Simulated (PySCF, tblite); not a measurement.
# C₈H₁₀BF: geometry, infrared bands and NMR shifts

What infrared bands and NMR shifts should C₈H₁₀BF (`CCC1=CC=CC=C(F)B1`) show?

Programs: tblite 0.8.0 and PySCF 2.14.0, with density-fitted response routines of our own. Each step states its level of theory. These are calculated values for one molecule in the gas phase, unless marked as measured. Atoms count from 0, in the outputs and in this text.

## (1) The molecule as given

20 atoms, charge 0, multiplicity 1; geometry from: force field or distance geometry start.

Bonds of the start (Å): C0–C1 1.53, C1–C2 1.50, C2–C3 1.34, C3–C4 1.47, C4–C5 1.34, C5–C6 1.48, C6–C7 1.34, C7–F8 1.35, C7–B9 1.55, B9–C2 1.58, C0–H10 1.11, C0–H11 1.11, C0–H12 1.10, C1–H13 1.12, C1–H14 1.12, C3–H15 1.09, C4–H16 1.08, C5–H17 1.08, C6–H18 1.09, B9–H19 1.19.

## (2) Relaxing the molecule with GFN2-xTB

What the job is given:

```
{"job": {"kind": "relax", "xc": "GFN2-xTB", "basis": "xTB"}, "charge": 0, "multiplicity": 1}
C      2.863400     0.039300    -0.441300
C      1.894300     0.204600     0.729300
C      0.473300     0.014900     0.304400
C     -0.050600    -1.212400     0.249200
C     -1.361600    -1.637600    -0.275600
C     -2.495700    -0.925400    -0.390100
C     -2.733700     0.483300    -0.011200
C     -1.834100     1.471800     0.048300
F     -2.284300     2.724800     0.265400
B     -0.312000     1.297900    -0.165200
H      2.632700     0.801700    -1.220900
H      2.754400    -0.975700    -0.880700
H      3.895300     0.181500    -0.083100
H      2.167300    -0.543200     1.521600
H      2.041200     1.214000     1.194500
H      0.592400    -2.040800     0.559700
H     -1.427000    -2.679400    -0.551700
H     -3.367000    -1.467500    -0.733700
H     -3.774900     0.757600     0.129200
H      0.321300     2.301200    -0.251200
```

The run is started by

```
$ OMP_NUM_THREADS=1 python probes_run.py task.json out
```

The driver reads the jobs from task.json and runs them one after another.

The log of the run:

```text
step      E/eV     max force
  0    -765.34419    2.132
  1    -765.56803    0.993
  2    -765.61915    0.642
  3    -765.66688    0.437
  4    -765.68204    0.287
  5    -765.68905    0.181
  6    -765.69601    0.225
  7    -765.70392    0.233
  8    -765.70939    0.158
  9    -765.71379    0.168
 10    -765.71896    0.176
 11    -765.72547    0.239
 12    -765.73215    0.209
 13    -765.73732    0.168
 14    -765.74117    0.137
 15    -765.74499    0.169
 16    -765.74896    0.183
 17    -765.75226    0.144
 18    -765.75490    0.111
 19    -765.75749    0.125
 20    -765.76032    0.130
 21    -765.76309    0.121
 22    -765.76543    0.116
 23    -765.76769    0.111
 24    -765.77051    0.143
 25    -765.77430    0.162
 26    -765.77868    0.138
 27    -765.78255    0.142
 28    -765.78560    0.119
 29    -765.78837    0.126
 30    -765.79147    0.116
 31    -765.79488    0.160
 32    -765.79761    0.144
 33    -765.79924    0.081
 34    -765.80022    0.064
 35    -765.80104    0.064
 36    -765.80183    0.079
 37    -765.80251    0.068
 38    -765.80311    0.049
 39    -765.80370    0.052
 40    -765.80429    0.071
 41    -765.80479    0.065
 42    -765.80516    0.046
 43    -765.80551    0.043
 44    -765.80594    0.060
 45    -765.80638    0.065
 46    -765.80685    0.061
 47    -765.80742    0.061
 48    -765.80821    0.074
 49    -765.80916    0.072
 50    -765.81007    0.080
 51    -765.81089    0.083
 52    -765.81180    0.086
 53    -765.81299    0.100
 54    -765.81434    0.093
 55    -765.81555    0.067
 56    -765.81646    0.073
 57    -765.81722    0.062
 58    -765.81796    0.064
 59    -765.81855    0.058
 60    -765.81890    0.045
 61    -765.81913    0.034
 62    -765.81933    0.030
 63    -765.81951    0.030
 64    -765.81964    0.028
 65    -765.81976    0.024
 66    -765.81988    0.024
 67    -765.82001    0.027
 68    -765.82012    0.021
 69    -765.82024    0.028
 70    -765.82036    0.028
 71    -765.82049    0.023
 72    -765.82060    0.025
 73    -765.82072    0.025
 74    -765.82087    0.028
 75    -765.82104    0.029
 76    -765.82116    0.022
 77    -765.82124    0.020
 78    -765.82131    0.019
 79    -765.82140    0.023
 80    -765.82152    0.030
 81    -765.82163    0.028
 82    -765.82171    0.021
 83    -765.82179    0.020
 84    -765.82188    0.021
 85    -765.82197    0.023
 86    -765.82209    0.023
 87    -765.82224    0.026
 88    -765.82240    0.027
 89    -765.82256    0.022
 90    -765.82267    0.021
 91    -765.82276    0.022
 92    -765.82288    0.026
 93    -765.82305    0.033
 94    -765.82326    0.029
 95    -765.82344    0.026
 96    -765.82359    0.028
 97    -765.82373    0.027
 98    -765.82389    0.030
 99    -765.82404    0.031
100    -765.82416    0.024
101    -765.82429    0.025
102    -765.82446    0.035
103    -765.82465    0.036
104    -765.82483    0.035
105    -765.82502    0.028
106    -765.82523    0.032
107    -765.82542    0.023
108    -765.82553    0.019
109    -765.82558    0.021
110    -765.82562    0.017
111    -765.82569    0.019
112    -765.82579    0.022
113    -765.82587    0.016
114    -765.82592    0.014
115    -765.82595    0.016
116    -765.82598    0.015
117    -765.82601    0.015
118    -765.82604    0.015
119    -765.82607    0.015
120    -765.82611    0.017
121    -765.82616    0.019
122    -765.82622    0.020
123    -765.82628    0.022
124    -765.82635    0.024
125    -765.82645    0.022
126    -765.82657    0.024
127    -765.82668    0.021
128    -765.82676    0.017
129    -765.82681    0.017
130    -765.82684    0.011
131    -765.82686    0.009
```

The steps of the relaxation: (not every step is listed)

```tsv
step	energy from step 0 (eV)	largest force (eV/Å)
0	0.0000	2.1318
1	-0.2238	0.9931
2	-0.2750	0.6422
3	-0.3227	0.4370
4	-0.3379	0.2866
5	-0.3449	0.1814
6	-0.3518	0.2249
7	-0.3597	0.2334
8	-0.3652	0.1584
19	-0.4133	0.1253
30	-0.4473	0.1164
41	-0.4606	0.0650
52	-0.4676	0.0860
63	-0.4753	0.0298
74	-0.4767	0.0282
85	-0.4778	0.0232
96	-0.4794	0.0285
107	-0.4812	0.0234
118	-0.4819	0.0150
126	-0.4824	0.0239
127	-0.4825	0.0208
128	-0.4826	0.0165
129	-0.4826	0.0173
130	-0.4826	0.0111
131	-0.4827	0.0090
```

Close pairs (by a distance rule), those that changed most:

```tsv
bond	before (Å)	after (Å)	change (Å)
C5–C6	1.478	1.403	-0.075
C3–C4	1.475	1.407	-0.067
C2–B9	1.576	1.526	-0.049
C2–C3	1.336	1.371	+0.036
C1–H14	1.121	1.091	-0.030
C1–H13	1.123	1.093	-0.030
C6–C7	1.338	1.367	+0.029
C0–H10	1.115	1.087	-0.027
```

The end geometry stands in the next job.

## (3) Harmonic vibrations with GFN2-xTB

What the job is given:

```
{"job": {"kind": "ir", "xc": "GFN2-xTB", "basis": "xTB"}, "charge": 0, "multiplicity": 1}
C      2.743241     0.242824    -0.555534
C      1.949346     0.038389     0.736883
C      0.472908    -0.011616     0.429183
C     -0.074589    -1.265260     0.331632
C     -1.389972    -1.663460     0.028398
C     -2.505691    -0.923583    -0.259132
C     -2.661638     0.468597    -0.337419
C     -1.708758     1.427943    -0.139662
F     -2.197306     2.694220    -0.296104
B     -0.234773     1.324361     0.218245
H      2.432919     1.162270    -1.045665
H      2.570925    -0.585092    -1.240322
H      3.808027     0.301480    -0.341868
H      2.282534    -0.885173     1.217108
H      2.157142     0.869444     1.411911
H      0.594242    -2.103315     0.517348
H     -1.539689    -2.737627     0.025281
H     -3.407873    -1.490560    -0.456933
H     -3.658138     0.819918    -0.586115
H      0.361993     2.326918     0.339728
```

The log of the run:

```text
mode    cm-1     km/mol
  1      47.8      0.54
  2      78.1      0.47
  3     118.8      0.54
  4     192.5      0.02
  5     207.9      0.26
  6     281.0      1.07
  7     301.2      2.24
  8     336.4      1.06
  9     370.4      0.69
 10     428.8      1.24
 11     432.5      2.03
 12     499.6      1.45
 13     544.0      0.64
 14     593.0      5.95
 15     757.0      6.67
 16     773.2     76.57
 17     786.9     17.90
 18     815.1      8.24
 19     830.0      2.46
 20     900.9      1.88
 21     914.9      3.22
 22     937.9     11.33
 23     943.9      0.87
 24     984.5     48.75
 25    1017.8     12.59
 26    1052.5    105.26
 27    1073.6      9.02
 28    1089.8     38.96
 29    1152.6     91.55
 30    1193.2     11.74
 31    1235.9      0.15
 32    1247.9      2.49
 33    1304.4      1.09
 34    1311.3      1.64
 35    1354.9     27.91
 36    1386.9      3.17
 37    1405.3      0.77
 38    1453.4      0.50
 39    1459.1      1.30
 40    1493.5      1.57
 41    1496.1      3.23
 42    1504.9      1.35
 43    1585.4     28.31
 44    1592.2      0.24
 45    2625.2    138.50
 46    2959.8     36.34
 47    2990.7     38.39
 48    2992.0     23.76
 49    3029.7     44.71
 50    3033.1     50.50
 51    3033.4      2.60
 52    3038.0     35.45
 53    3044.0     23.87
 54    3054.6     48.80
```

The strongest bands and the atoms that carry them (share of the mass-weighted mode):

```tsv
cm⁻¹	km/mol	atoms
773	76.6	H17 23 %, H16 22 %, H19 20 %, B9 10 %
984	48.8	H19 29 %, H12 24 %, C0 14 %, C2 12 %
1052	105.3	C7 20 %, H19 17 %
1153	91.5	C7 24 %, C2 18 %, C1 11 %, H13 10 %
2625	138.5	H19 92 %
3030	44.7	H11 75 %, H12 13 %
3033	50.5	H12 64 %, H18 11 %, H11 10 %
3055	48.8	H17 65 %, H16 19 %
```

## (4) NMR shieldings: PBE0/pcSseg-1

Same as in step 3 but for these lines:

```diff
@@ -1,2 +1,2 @@
-{"job": {"kind": "ir", "xc": "GFN2-xTB", "basis": "xTB"}, "charge": 0, "multiplicity": 1}
+{"job": {"kind": "nmr", "xc": "PBE0", "basis": "pcSseg-1"}, "charge": 0, "multiplicity": 1}
 C      2.743241     0.242824    -0.555534
```

Method: GIAO PBE0/pcSseg-1 NMR shielding, non-relativistic, gas phase.

The log of the run:

```text
coarse grid: 17064 points
cycle   1  E = -434.8477120770  dE =  1.409e+00  |g| = 5.317e-01  |ddm| = 4.189e+00
cycle   2  E = -434.8125992241  dE =  3.511e-02  |g| = 6.941e-01  |ddm| = 1.105e+00
cycle   3  E = -434.9100604489  dE = -9.746e-02  |g| = 1.247e-01  |ddm| = 6.562e-01
cycle   4  E = -434.9136546840  dE = -3.594e-03  |g| = 4.608e-02  |ddm| = 1.504e-01
cycle   5  E = -434.9141733689  dE = -5.187e-04  |g| = 1.825e-02  |ddm| = 5.739e-02
cycle   6  E = -434.9142617201  dE = -8.835e-05  |g| = 3.858e-03  |ddm| = 2.169e-02
cycle   7  E = -434.9142651682  dE = -3.448e-06  |g| = 9.477e-04  |ddm| = 4.054e-03
final grid: 166200 points
cycle   8  E = -434.9789736718  dE = -5.121e-05  |g| = 9.334e-03  |ddm| = 4.728e-02
cycle   9  E = -434.9789644998  dE =  9.172e-06  |g| = 1.184e-02  |ddm| = 1.842e-02
cycle  10  E = -434.9789954920  dE = -3.099e-05  |g| = 1.734e-03  |ddm| = 1.006e-02
cycle  11  E = -434.9789959932  dE = -5.011e-07  |g| = 3.005e-04  |ddm| = 1.495e-03
cycle  12  E = -434.9789960087  dE = -1.556e-08  |g| = 1.333e-04  |ddm| = 3.668e-04
cycle  13  E = -434.9789960132  dE = -4.481e-09  |g| = 5.111e-05  |ddm| = 1.851e-04
cycle  14  E = -434.9789960139  dE = -6.828e-10  |g| = 1.429e-05  |ddm| = 5.931e-05
converged SCF energy = -434.9789960139

GIAO shielding tensors (ppm)
atom      isotropic    diamagn.    paramagn.     s11        s22        s33       span
  0 C      163.596     246.963     -83.366    150.422    154.190    186.177     35.754
  1 C      142.725     247.883    -105.158    121.500    138.785    167.889     46.389
  2 C        2.177     259.552    -257.375   -135.612    -39.933    182.075    317.687
  3 C       32.130     256.541    -224.411    -79.557     35.338    140.609    220.166
  4 C       46.822     255.468    -208.646    -65.365     42.404    163.426    228.790
  5 C       49.090     256.301    -207.211    -66.909     43.922    170.256    237.165
  6 C       45.632     254.091    -208.459    -56.564     44.092    149.368    205.932
  7 C      -15.917     257.313    -273.230   -139.461     16.612     75.097    214.558
  8 F      237.256     479.063    -241.807    142.937    233.253    335.578    192.641
  9 B       58.183     194.868    -136.685     17.847     34.756    121.945    104.098
 10 H       30.372      30.049       0.322     26.093     29.715     35.307      9.213
 11 H       30.720      30.482       0.237     26.603     30.087     35.470      8.867
 12 H       30.160      27.471       2.689     26.184     26.543     37.753     11.569
 13 H       29.123      31.795      -2.672     25.329     28.413     33.627      8.298
 14 H       28.348      31.074      -2.726     25.182     26.986     32.876      7.694
 15 H       23.507      33.665     -10.157     19.454     21.586     29.482     10.028
 16 H       24.058      30.271      -6.213     19.683     24.154     28.335      8.652
 17 H       24.125      28.363      -4.238     19.888     24.386     28.102      8.214
 18 H       23.632      28.648      -5.016     19.826     22.813     28.257      8.430
 19 H       25.162      31.866      -6.704     21.473     23.465     30.547      9.075
```

It took 65 s on 1 thread of Arm Neoverse V1, shared host; peak memory 1.1 GiB.

Shifts follow as δ = σ(reference) − σ, with reference shieldings (ppm) from runs at the same level and on the same kind of geometry: 1H TMS 31.72, 13C TMS 186.9, 19F CFCl3 170.9, 11B BF3·OEt2 100.1. The references are single molecules in the gas phase, so shifts against H2O, NH3, PH3, H3PO4 or CFCl3 are not on the usual liquid scales and can be off by tens of ppm. Atoms listed in one row are averaged.

```tsv
atoms	environment	σ (ppm)	δ (ppm)	δ scaled to CDCl3
C7	fully substituted alkene carbon	-15.9	202.8	196.1
C2	fully substituted alkene carbon	2.2	184.7	178.4
C3	alkene CH	32.1	154.8	149.2
C6	alkene CH	45.6	141.3	136.0
C4	alkene CH	46.8	140.1	134.8
C5	alkene CH	49.1	137.8	132.6
C1	allylic sp3 CH2	142.7	44.2	41.2
C0	methyl carbon	163.6	23.3	20.9
H15	hydrogen on an alkene CH	23.51	8.21	7.85
H18	hydrogen on an alkene CH	23.63	8.08	7.73
H16	hydrogen on an alkene CH	24.06	7.66	7.33
H17	hydrogen on an alkene CH	24.13	7.59	7.26
H19	hydrogen on a boron bonded to 2 C, in a 7-membered ring	25.16	6.56	–
H13, H14	hydrogen on an allylic sp3 CH2	28.74	2.98	2.92
H10, H11, H12	hydrogen on a methyl carbon	30.42	1.30	1.33
F8	vinylic fluorine	237.3	-66.3	–
B9	boron bonded to 2 C, H, in a 7-membered ring	58.2	41.9	–
```

The scaled column applies a straight-line fit of computed shieldings to shifts measured in CDCl3, and one for carbons that bear F (root-mean-square error 0.16 ppm for H, 1.9 ppm for C).

Charges from the same density, by scheme (e):

```tsv
atoms	Mulliken	IAO	Hirshfeld	ESP fit
C0	-0.27	-0.41	-0.11	-0.19
C1	-0.18	-0.24	-0.07	0.12
C2	-0.41	-0.06	-0.04	-0.21
C3	-0.02	-0.11	-0.02	-0.06
C4	-0.10	-0.14	-0.03	-0.15
C5	-0.10	-0.13	-0.03	-0.15
C6	-0.11	-0.15	-0.04	-0.15
C7	0.12	0.21	0.04	0.18
F8	-0.30	-0.27	-0.09	-0.22
B9	0.38	-0.04	0.05	0.16
```

Mayer bond orders: C0–C1 1.03, C1–C2 1.07, C2–C3 1.51, C3–C4 1.37, C4–C5 1.56, C5–C6 1.34, C6–C7 1.51, C7–F8 0.83, C7–B9 1.11, B9–C2 1.06.

Ring of atoms C2, C3, C4, C5, C6, C7, B9: NICS(0) -5.0, NICS(1) -7.9, NICS(1)zz -19.8 ppm (means of both faces).

The fields below are evaluated on a grid from the run's orbitals.

Frontier orbitals at PBE0/pcSseg-1, with the share of their density that lies nearest to each atom:

```tsv
orbital	energy (eV)	lies on
HOMO	-6.93	C2, C7 about 17 % each; B9 15 %; C4, C5 about 13 % each
LUMO	-1.91	C2, C7 about 21 % each; C4, C5 about 14 % each
```

ELF in a plane through or near 9 of the atoms.

Ten even steps from '0' (0.00) to '9' (1.00):
```
0000000000000000000000000000
0000000000000000000000000000
0000000000000000000000000000
0000000000000000598200000000
0000000000079701999700000000
0000000000199921999400000000
0000000000089954676117830000
0000000012016529268589980000
0000221124226836565169940000
0003996487673451016662000000
0004997588565771015455410000
0001563222016726658269981000
0000000000026218777559981000
0000000000299955545100310000
0000000000699940375850000000
0000000000599900685851000000
0000000000024300466410000000
0000000000000000000000000000
0000000000000000000000000000
0000000000000000000000000000
```
The map spans 12.8 Å across and 10.9 Å up, centred on the molecule. Atoms in the plane (x, y in Å): C3 (0.1, 1.3), C4 (1.5, 1.6), C5 (2.6, 0.8), C6 (2.6, -0.6), C7 (1.6, -1.5), F8 (2.0, -2.8), B9 (0.1, -1.3), H15 (-0.5, 2.2), H16 (1.7, 2.6).

On the surface of density 0.002 e/bohr³ the electrostatic potential runs from -1.10 V near F8 to 1.09 V near H17.

## (5) Outcome

```
                                                              quantity                                                     value
                             strongest single infrared mode (GFN2-xTB)                                     2625 cm⁻¹, 138 km/mol
                                          zero-point energy (GFN2-xTB)                                             99.1 kcal/mol
                                13C shifts against TMS (PBE0/pcSseg-1)  202.8, 184.7, 154.8, 141.3, 140.1, 137.8, 44.2, 23.3 ppm
1H shifts against TMS (PBE0/pcSseg-1, means over atoms taken as alike)              8.21, 8.08, 7.66, 7.59, 6.56, 2.98, 1.30 ppm
                              19F shifts against CFCl3 (PBE0/pcSseg-1)                                                 -66.3 ppm
                           11B shifts against BF3·OEt2 (PBE0/pcSseg-1)                                                  41.9 ppm
                                 surface potential, least and greatest                                        -1.10 V and 1.09 V
```

Relaxing lowered the energy by 0.483 eV in 131 steps; the close pair that moved most is C5–C6, from 1.478 to 1.403 Å. All 54 modes are real, so the xTB geometry is a minimum. The strongest single mode, at 2625 cm⁻¹, moves mainly H19. Unscaled tight-binding wavenumbers are off by several per cent, some by more. Its intensities can rank the bands wrongly. At PBE0/pcSseg-1: The widest tensor belongs to C2: span 318 ppm, with a paramagnetic part of -257 ppm. NICS(1)zz of -20 ppm above the planar ring from C2 marks a diatropic (aromatic) ring current. At PBE0/pcSseg-1, counted by nearest atom on the grid, the HOMO lies on C2, C7 about 17 % each; B9 15 %, the LUMO on C2, C7 about 21 % each; C4, C5 about 14 % each.
